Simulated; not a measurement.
# B2FH6P: atomisation energy in Python

The task is an atomisation energy, for B2FH6P.

All numbers are computed with an electronic-structure code through its Python package. Level of theory: MP2/def2-TZVP.

## (1) Starting point

Bond lengths: B1–P2 1.884 Å, P2–B3 1.894 Å, B3–F4 1.454 Å, B1–H5 1.181 Å, B1–H6 1.181 Å, P2–H7 1.408 Å, P2–H8 1.408 Å, B3–H9 1.191 Å, B3–H10 1.191 Å. Angles (14 of 15 angles, heavy atoms first): B1–P2–B3 109.7°, P2–B3–F4 109.4°, B1–P2–H7 109.4°, B1–P2–H8 109.4°, B3–P2–H7 109.4°, B3–P2–H8 109.4°, P2–B1–H5 120.1°, P2–B1–H6 119.9°, P2–B3–H9 109.5°, P2–B3–H10 109.5°, F4–B3–H9 109.5°, F4–B3–H10 109.5°, H7–P2–H8 109.5°, H5–B1–H6 120.0°.

The script holds or builds the structure itself.

## (2) Script

Input file b2fh6p_tae.py:

```python
"""Atomisation energy of B2FH6P at the given geometry."""

from collections import Counter

import dft

BASIS = "def2-TZVP"
METHOD = "mp2"


def single_point(molecule, charge=0, unpaired=0):
    calc = (
        molecule.calculation()
        .basis(gaussian=BASIS)
        .correlation(METHOD)
    )
    if charge:
        calc = calc.charge(charge)
    if unpaired:
        calc = calc.spin("collinear", total=unpaired)
    return calc.run().report["free_energy_ev"]

geometry_ang = [
    ("B", (1.6397, 0.5592, 0.2971)),
    ("P", (0.2824, -0.6722, -0.1383)),
    ("B", (-1.4023, 0.191, -0.0891)),
    ("F", (-2.4454, -0.7639, -0.4258)),
    ("H", (1.3644, 1.6803, 0.5467)),
    ("H", (2.7673, 0.2092, 0.3203)),
    ("H", (0.294, -1.7289, 0.7915)),
    ("H", (0.5098, -1.1812, -1.4307)),
    ("H", (-1.4136, 1.085, -0.876)),
    ("H", (-1.5962, 0.6215, 1.0044)),
]
system = dft.Crystal.molecule()
for symbol, xyz in geometry_ang:
    system = system.atom(symbol, xyz)

# Hund ground states
unpaired = {"B": 1, "P": 3, "F": 1, "H": 1}
counts = Counter(site.symbol for site in system.cartesian_sites)
atom_energy = {s: single_point(dft.Crystal.molecule().atom(s, (0, 0, 0)), 0, unpaired[s]) for s in counts}
whole = single_point(system, 0, 0)
for s, e in atom_energy.items():
    print(f"{s:2s} x{counts[s]}  {e:14.5f} eV")
print(f"B2FH6P: {whole:.5f} eV")
split = sum(counts[s] * e for s, e in atom_energy.items()) - whole
print(f"atomisation energy (no zero-point term): {split:.3f} eV, {split / sum(counts.values()):.3f} eV an atom")
```

## (3) What the engine is handed

The package turns the script's settings into the engine's input (first run):

```yaml
crystal:
  periodic: [false, false, false]
  atoms:
    - { symbol: B, position_ang: [0.0, 0.0, 0.0] }
basis:
  gaussian:
    orbitals: def2-TZVP
magnetization:
  spin_polarized: true
  initial_magnetization: 1.0
correlation:
  method: mp2
```

## (4) Running it

Started as:

```console
> python b2fh6p_tae.py
```

Log:

```text
B  x2      -668.74255 eV
P  x1     -9273.40222 eV
F  x1     -2710.51497 eV
H  x6       -13.60052 eV
B2FH6P: -13434.46739 eV
atomisation energy (no zero-point term): 31.462 eV, 3.146 eV an atom
```

Run time: 4.2 s. Hardware: 1 thread of Arm Neoverse V2, shared host; peak memory 0.35 GiB.

## (5) Inputs of later runs

The engine's inputs for some of the other runs:

Run 2, against run 1:

```diff
@@ -4 +4 @@
-    - { symbol: B, position_ang: [0.0, 0.0, 0.0] }
+    - { symbol: P, position_ang: [0.0, 0.0, 0.0] }
@@ -10 +10 @@
-  initial_magnetization: 1.0
+  initial_magnetization: 3.0
```

Run 3, against run 1:

```diff
@@ -4 +4 @@
-    - { symbol: B, position_ang: [0.0, 0.0, 0.0] }
+    - { symbol: F, position_ang: [0.0, 0.0, 0.0] }
```

Run 5, against run 1:

```diff
@@ -4 +4,10 @@
-    - { symbol: B, position_ang: [0.0, 0.0, 0.0] }
+    - { symbol: B, position_ang: [1.6397, 0.5592, 0.2971] }
+    - { symbol: P, position_ang: [0.2824, -0.6722, -0.1383] }
+    - { symbol: B, position_ang: [-1.4023, 0.191, -0.0891] }
+    - { symbol: F, position_ang: [-2.4454, -0.7639, -0.4258] }
+    - { symbol: H, position_ang: [1.3644, 1.6803, 0.5467] }
+    - { symbol: H, position_ang: [2.7673, 0.2092, 0.3203] }
+    - { symbol: H, position_ang: [0.294, -1.7289, 0.7915] }
+    - { symbol: H, position_ang: [0.5098, -1.1812, -1.4307] }
+    - { symbol: H, position_ang: [-1.4136, 1.085, -0.876] }
+    - { symbol: H, position_ang: [-1.5962, 0.6215, 1.0044] }
@@ -8,3 +16,0 @@
-magnetization:
-  spin_polarized: true
-  initial_magnetization: 1.0
```

Lines on the test bed's own set-up are left out of the output.

## (6) What each run gave

The 5 runs, in the order started:

```
run  system  unpaired or total moment  energy (eV)  <S²>  iterations in all  CPU time (s)
  1       B                         1    -668.7425  0.76                 41          0.08
  2       P                         3   -9273.4022  3.75                 12          0.09
  3       F                         1   -2710.5150  0.75                 31          0.09
  4       H                         1     -13.6005  0.75                 10          0.01
  5  B2FH6P                   not set  -13434.4674  0.00                 14           3.5
```

Totals carry meaning only in balanced differences at one level of theory.

## (7) Results

| quantity | value |
| --- | --- |
| atomisation energy, no zero point | 31.462 eV |
| runs compared | 5 |

What this shows: Zero-point motion and spin-orbit terms of the atoms are left out, and both would lower it. 31.462 eV from the electronic energies, without the zero-point term. The geometry is a force-field or estimated start, not a minimum of this method, and the basis set is short of its limit. All parts are taken at fixed geometry, without zero-point energy.
